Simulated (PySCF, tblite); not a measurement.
**C5H15AsGe: geometry, infrared bands and NMR shifts**

Wanted: the infrared bands and NMR shifts of C5H15AsGe (`CC[C](C)(C)[GeH2][AsH2]`), by calculation.

Programs: tblite 0.8.0 and PySCF 2.14.0, with density-fitted response routines of our own. Each step states its level of theory. These are calculated values for one molecule in the gas phase, unless marked as measured. Atoms are numbered from 0 throughout.

**1. Starting geometry**

22 atoms, charge 0, multiplicity 1; geometry from: force field or distance geometry start.

Bonds of the start (Å): C0–C1 1.52, C1–C2 1.55, C2–C3 1.53, C2–C4 1.54, C2–Ge5 1.95, Ge5–As6 2.41, C0–H7 1.10, C0–H8 1.11, C0–H9 1.12, C1–H10 1.11, C1–H11 1.13, C3–H12 1.10, C3–H13 1.10, C3–H14 1.12, C4–H15 1.11, C4–H16 1.11, C4–H17 1.11, Ge5–H18 1.54, Ge5–H19 1.56, As6–H20 1.56, As6–H21 1.56.

**2. Optimising the geometry with GFN2-xTB**

What the job is given:

```
{"job": {"kind": "relax", "xc": "GFN2-xTB", "basis": "xTB"}, "charge": 0, "multiplicity": 1}
C     -2.094700     1.005300     1.145300
C     -0.619500     0.652500     1.176700
C     -0.137300    -0.336900     0.082000
C     -0.868200    -1.681100     0.172900
C     -0.344400     0.259700    -1.319400
Ge     1.768400    -0.657400     0.337000
As     3.004900     1.395100     0.124700
H     -2.729900     0.113700     1.295500
H     -2.363600     1.502600     0.192500
H     -2.331800     1.715400     1.975800
H     -0.035200     1.590500     1.110200
H     -0.397600     0.204900     2.185600
H     -0.430900    -2.416000    -0.521900
H     -1.940700    -1.591100    -0.069000
H     -0.776800    -2.094800     1.210000
H      0.113400     1.271800    -1.380500
H      0.131400    -0.386300    -2.089700
H     -1.422200     0.340100    -1.579100
H      2.273300    -1.659400    -0.722200
H      2.010300    -1.251100     1.757500
H      2.817200     1.411500    -1.419900
H      4.363700     0.630200     0.033200
```

Launch:

```
$ OMP_NUM_THREADS=1 python probes_run.py task.json out
```

This one command runs all jobs of the session in turn.

What it wrote:

```text
step      E/eV     max force
  0    -616.15514    1.323
  1    -616.27142    0.697
  2    -616.32576    0.358
  3    -616.34264    0.291
  4    -616.36041    0.381
  5    -616.37162    0.345
  6    -616.38105    0.199
  7    -616.38517    0.207
  8    -616.38718    0.103
  9    -616.38796    0.080
 10    -616.38852    0.057
 11    -616.38909    0.089
 12    -616.38972    0.081
 13    -616.39035    0.069
 14    -616.39089    0.080
 15    -616.39128    0.062
 16    -616.39157    0.048
 17    -616.39181    0.044
 18    -616.39205    0.043
 19    -616.39223    0.046
 20    -616.39236    0.030
 21    -616.39245    0.031
 22    -616.39255    0.034
 23    -616.39267    0.035
 24    -616.39278    0.033
 25    -616.39287    0.018
 26    -616.39293    0.021
 27    -616.39299    0.026
 28    -616.39306    0.032
 29    -616.39315    0.028
 30    -616.39324    0.029
 31    -616.39334    0.025
 32    -616.39343    0.023
 33    -616.39350    0.024
 34    -616.39356    0.016
 35    -616.39361    0.017
 36    -616.39366    0.013
 37    -616.39370    0.015
 38    -616.39373    0.015
 39    -616.39377    0.015
 40    -616.39381    0.017
 41    -616.39385    0.015
 42    -616.39388    0.011
 43    -616.39391    0.012
 44    -616.39395    0.017
 45    -616.39400    0.020
 46    -616.39405    0.016
 47    -616.39408    0.011
 48    -616.39411    0.009
```

Hardware: 1 thread of Arm Neoverse V1, shared host.

Along the way: (not every step is listed)

```csv
step,energy from step 0 (eV),largest force (eV/Å)
0,0.0000,1.3225
1,-0.1163,0.6971
2,-0.1706,0.3581
3,-0.1875,0.2913
4,-0.2053,0.3811
5,-0.2165,0.3453
6,-0.2259,0.1993
7,-0.2300,0.2068
8,-0.2320,0.1028
11,-0.2340,0.0888
14,-0.2358,0.0804
17,-0.2367,0.0442
20,-0.2372,0.0300
23,-0.2375,0.0354
26,-0.2378,0.0205
29,-0.2380,0.0283
32,-0.2383,0.0232
35,-0.2385,0.0168
38,-0.2386,0.0149
41,-0.2387,0.0146
43,-0.2388,0.0122
44,-0.2388,0.0166
45,-0.2389,0.0203
46,-0.2389,0.0155
47,-0.2389,0.0110
48,-0.2390,0.0088
```

Distances of close pairs at the start and the end, largest changes first:

```csv
bond,before (Å),after (Å),change (Å)
C2–Ge5,1.949,2.022,+0.073
As6–H21,1.562,1.497,-0.065
As6–H20,1.556,1.501,-0.055
Ge5–H19,1.558,1.526,-0.033
C3–H14,1.120,1.089,-0.031
C1–H11,1.126,1.095,-0.030
C0–H9,1.118,1.088,-0.030
C4–H17,1.112,1.089,-0.022
```

The next job starts from the end point, and lists it.

**3. Harmonic vibrations with GFN2-xTB**

What the job is given:

```
{"job": {"kind": "ir", "xc": "GFN2-xTB", "basis": "xTB"}, "charge": 0, "multiplicity": 1}
C     -2.087764     1.013122     1.148484
C     -0.612525     0.627299     1.159108
C     -0.165744    -0.344821     0.063794
C     -0.889109    -1.680796     0.173346
C     -0.384989     0.248456    -1.323031
Ge     1.820194    -0.619869     0.326432
As     3.023998     1.442441     0.143419
H     -2.719431     0.138607     1.281765
H     -2.358864     1.501502     0.216010
H     -2.291911     1.704935     1.963436
H     -0.014391     1.544828     1.067689
H     -0.376015     0.179039     2.130195
H     -0.474372    -2.391740    -0.540318
H     -1.952263    -1.572962    -0.039115
H     -0.772187    -2.095193     1.173703
H      0.084786     1.232517    -1.394676
H      0.055685    -0.399633    -2.081611
H     -1.444679     0.355271    -1.550875
H      2.288674    -1.734765    -0.606660
H      2.020370    -1.256717     1.698515
H      2.908674     1.407831    -1.352601
H      4.331451     0.720032     0.040082
```

What it wrote:

```text
mode    cm-1     km/mol
  1      17.8      0.11
  2      58.2      0.26
  3      81.1      0.58
  4      98.8      0.63
  5     169.5      0.45
  6     207.7      1.57
  7     208.1      0.13
  8     249.4      2.32
  9     265.8      0.41
 10     277.7      1.07
 11     284.7      1.53
 12     307.2      6.83
 13     339.1     23.36
 14     385.6      4.78
 15     391.4      2.36
 16     571.4     21.92
 17     590.3     49.67
 18     606.9     71.26
 19     654.8    301.15
 20     692.4     87.15
 21     811.6      2.13
 22     824.1      9.58
 23     854.6    295.88
 24     958.3      3.16
 25     968.8      0.01
 26    1007.0     11.80
 27    1010.5    130.64
 28    1051.7      0.77
 29    1058.8     10.73
 30    1082.2      8.55
 31    1158.9      7.68
 32    1209.6      1.12
 33    1237.9      0.11
 34    1297.1      0.13
 35    1349.4      0.25
 36    1402.6      4.21
 37    1409.9      1.91
 38    1416.9      2.23
 39    1474.7      1.84
 40    1486.0      1.43
 41    1494.9      2.22
 42    1496.2      1.81
 43    1506.7      6.36
 44    1514.2      2.87
 45    1518.2      0.62
 46    1769.6    375.84
 47    1854.2    438.62
 48    1911.4    858.98
 49    1934.6    577.66
 50    2877.5     75.95
 51    2929.5     40.26
 52    2960.6     57.83
 53    2985.9     28.09
 54    2996.1     60.03
 55    3003.4     20.32
 56    3009.0     66.63
 57    3011.6     18.93
 58    3025.6     48.07
 59    3041.1     44.68
 60    3044.3     32.84
```

Hardware: 1 thread of Arm Neoverse V1, shared host.

The strongest bands and the atoms that carry them (share of the mass-weighted mode):

```csv
cm⁻¹,km/mol,atoms
655,301.1,"H18 44 %, H21 31 %, H20 16 %"
692,87.2,"H20 49 %, H19 39 %"
855,295.9,"H19 49 %, H18 46 %"
1010,130.6,"H20 49 %, H21 48 %"
1770,375.8,"H18 62 %, H19 37 %"
1854,438.6,"H19 60 %, H18 36 %"
1911,859.0,H20 91 %
1935,577.7,H21 93 %
```

**4. Shielding tensors: PBE0/pcSseg-1**

Settings changed since step 3:

```diff
@@ -1,2 +1,2 @@
-{"job": {"kind": "ir", "xc": "GFN2-xTB", "basis": "xTB"}, "charge": 0, "multiplicity": 1}
+{"job": {"kind": "nmr", "xc": "PBE0", "basis": "pcSseg-1"}, "charge": 0, "multiplicity": 1}
 C     -2.087764     1.013122     1.148484
```

Level: GIAO PBE0/pcSseg-1 NMR shielding, non-relativistic, gas phase.

What it wrote:

```text
coarse grid: 77728 points
cycle   1  E = -4511.0835678816  dE = -1.104e+00  |g| = 1.136e+00  |ddm| = 4.165e+00
cycle   2  E = -4511.0421945719  dE =  4.137e-02  |g| = 1.075e+00  |ddm| = 1.202e+00
cycle   3  E = -4511.1756108525  dE = -1.334e-01  |g| = 1.817e-01  |ddm| = 8.685e-01
cycle   4  E = -4511.1818311711  dE = -6.220e-03  |g| = 5.927e-02  |ddm| = 2.216e-01
cycle   5  E = -4511.1825719903  dE = -7.408e-04  |g| = 1.119e-02  |ddm| = 6.144e-02
cycle   6  E = -4511.1826007439  dE = -2.875e-05  |g| = 2.352e-03  |ddm| = 1.461e-02
cycle   7  E = -4511.1826018651  dE = -1.121e-06  |g| = 6.785e-04  |ddm| = 3.436e-03
final grid: 162736 points
cycle   8  E = -4511.1826276113  dE = -1.128e-07  |g| = 9.044e-04  |ddm| = 3.355e-03
cycle   9  E = -4511.1826275235  dE =  8.771e-08  |g| = 1.199e-03  |ddm| = 2.226e-03
cycle  10  E = -4511.1826277589  dE = -2.353e-07  |g| = 7.342e-05  |ddm| = 1.190e-03
cycle  11  E = -4511.1826277601  dE = -1.252e-09  |g| = 1.903e-05  |ddm| = 9.314e-05
cycle  12  E = -4511.1826277602  dE = -8.458e-11  |g| = 4.829e-06  |ddm| = 2.587e-05
converged SCF energy = -4511.1826277602

GIAO shielding tensors (ppm)
atom      isotropic    diamagn.    paramagn.     s11        s22        s33       span
  0 C      179.019     246.160     -67.141    173.942    175.114    188.001     14.059
  1 C      150.493     248.534     -98.041    140.638    143.088    167.754     27.116
  2 C      154.621     247.013     -92.392    147.204    151.664    164.995     17.790
  3 C      161.353     247.632     -86.279    142.843    153.738    187.478     44.635
  4 C      161.480     248.710     -87.230    143.856    156.661    183.924     40.068
  5 Ge    1437.437    2757.343   -1319.907   1313.416   1389.570   1609.323    295.907
  6 As    2031.859    2876.694    -844.835   1894.281   1983.918   2217.378    323.097
  7 H       30.728      30.232       0.496     24.983     30.104     37.098     12.115
  8 H       30.780      30.526       0.254     25.252     30.347     36.741     11.489
  9 H       30.736      28.055       2.681     25.571     27.861     38.775     13.204
 10 H       29.858      32.842      -2.984     22.248     32.643     34.682     12.434
 11 H       30.050      33.059      -3.009     24.116     31.340     34.694     10.577
 12 H       30.462      31.603      -1.141     25.637     28.849     36.901     11.264
 13 H       30.300      31.768      -1.468     25.377     28.665     36.858     11.482
 14 H       30.641      31.773      -1.132     26.064     28.214     37.645     11.581
 15 H       30.808      32.774      -1.966     25.090     31.345     35.990     10.901
 16 H       30.500      32.337      -1.836     26.216     28.644     36.641     10.424
 17 H       30.399      32.386      -1.987     25.676     28.671     36.849     11.172
 18 H       27.226      31.066      -3.840     20.010     23.020     38.649     18.639
 19 H       27.625      30.970      -3.346     20.896     23.334     38.644     17.748
 20 H       30.021      29.758       0.263     21.509     26.138     42.416     20.908
 21 H       30.113      28.940       1.173     21.850     24.227     44.261     22.411
```

Wall time 88 s (1 thread of Arm Neoverse V1, shared host); peak memory 1.1 GiB.

The references, computed at this level on geometries of the same kind, shield at (ppm): 1H TMS 31.72, 13C TMS 186.9, 73Ge GeMe4 1331, 75As AsH3 1989. Their shielding less the atom's gives the shift. The references are single molecules in the gas phase. Shifts against hydride references such as AlH4− lie on their own scale. Atoms listed in one row are averaged.

```csv
atoms,environment,σ (ppm),δ (ppm)
C1,sp3 CH2,150.5,36.4
C2,fully substituted sp3 carbon bonded to Ge,154.6,32.3
"C3, C4",methyl carbon,161.4,25.5
C0,methyl carbon,179.0,7.9
"H18, H19","hydrogen on a germanium bonded to C, As",27.43,4.29
"H10, H11",hydrogen on an sp3 CH2,29.95,1.76
"H20, H21",hydrogen on an arsenic bonded to Ge,30.07,1.65
"H12, H13, H14, H15, H16, H17",hydrogen on a methyl carbon,30.52,1.20
"H7, H8, H9",hydrogen on a methyl carbon,30.75,0.97
Ge5,"germanium bonded to C, As, 2 H",1437,-106
As6,"arsenic bonded to Ge, 2 H",2032,-43
```

The run also stored atomic charges by several schemes (e):

```csv
atoms,Mulliken,IAO,Hirshfeld,ESP fit
C0,-0.23,-0.42,-0.12,-0.35
C1,-0.18,-0.25,-0.07,0.24
C2,-0.80,-0.14,-0.04,0.52
"C3, C4",-0.14,-0.41,-0.12,-0.59
Ge5,0.36,0.39,0.25,0.11
As6,-0.26,-0.03,0.04,-0.21
```

Mayer bond orders: C0–C1 1.07, C1–C2 0.97, C2–C3 1.00, C2–C4 0.99, C2–Ge5 0.87, Ge5–As6 0.98.

Orbitals, density, ELF and potential are computed afterwards from the orbital file.

Frontier orbitals at PBE0/pcSseg-1, with the share of their density that lies nearest to each atom:

```csv
orbital,energy (eV),lies on
HOMO,-7.39,As6 34 %; Ge5 18 %; C2 16 %
LUMO,0.24,As6 29 %; Ge5 15 %; H21 13 %
```

ELF in a plane through or near 7 of the atoms.

Ten even steps from ' ' (0.00) to '@' (1.00):
```
                                                        
                                                        
              ....                                      
          ..==##%%##++                                  
          ==##@@@@@@%%..  ..==      ==##==              
        ..==######@@%%..  %%@@++  ::%%@@%%..            
      ::==**====++--##....@@@@%%::++%%@@%%..            
      %%@@@@****##::**..  %%@@####++..**==              
    ..@@@@@@@@....****::  --**..****::####--            
      %%@@@@%%==##++..--++++%%##++++%%@@@@@@::          
      ..----..::==--##::**##==**..  ==@@@@%%..          
              ::++::**::++**##**--..    ..              
              ##@@**::::----**==++**++                  
            --@@@@@@@@::  ::++--++****::                
            ..@@@@@@%%    ==**++==::::                  
              ==%%%%==    ++**--..                      
                          ..::..                        
                                                        
                                                        
                                                        
```
The map spans 13.7 Å across and 10.2 Å up, centred on the molecule. Atoms in the plane (x, y in Å): C0 (2.2, 1.1), C1 (0.8, 0.8), Ge5 (-1.7, -0.5), As6 (-3.0, 1.5), H7 (2.9, 0.2), H10 (0.2, 1.7), H21 (-4.3, 0.9).

On the surface of density 0.002 e/bohr³ the electrostatic potential runs from -0.52 V near As6 to 0.61 V near H15.

**5. What came out**

| quantity | value |
| --- | --- |
| strongest single infrared mode (GFN2-xTB) | 1911 cm⁻¹, 859 km/mol |
| zero-point energy (GFN2-xTB) | 110.7 kcal/mol |
| 13C shifts against TMS (PBE0/pcSseg-1, means over atoms taken as alike) | 36.4, 32.3, 25.5, 7.9 ppm |
| 1H shifts against TMS (PBE0/pcSseg-1, means over atoms taken as alike) | 4.29, 1.76, 1.65, 1.20, 0.97 ppm |
| 73Ge shifts against GeMe4 (PBE0/pcSseg-1) | -106 ppm |
| 75As shifts against AsH3 (PBE0/pcSseg-1) | -43 ppm |
| surface potential, least and greatest | -0.52 V and 0.61 V |

**Reading.** Relaxing lowered the energy by 0.239 eV in 48 steps; the close pair that moved most is C2–Ge5, from 1.949 to 2.022 Å. All 60 modes are real, so the xTB geometry is a minimum. The strongest single mode, at 1911 cm⁻¹, moves mainly H20. GFN2-xTB is a fitted tight-binding method: band positions and strengths are rough. Its intensities can rank the bands wrongly. At PBE0/pcSseg-1: Shielding is most anisotropic at As6 (span 323 ppm, paramagnetic term -845 ppm). Spin-orbit coupling is left out, which matters for shieldings and couplings at and beside the heavy atoms.
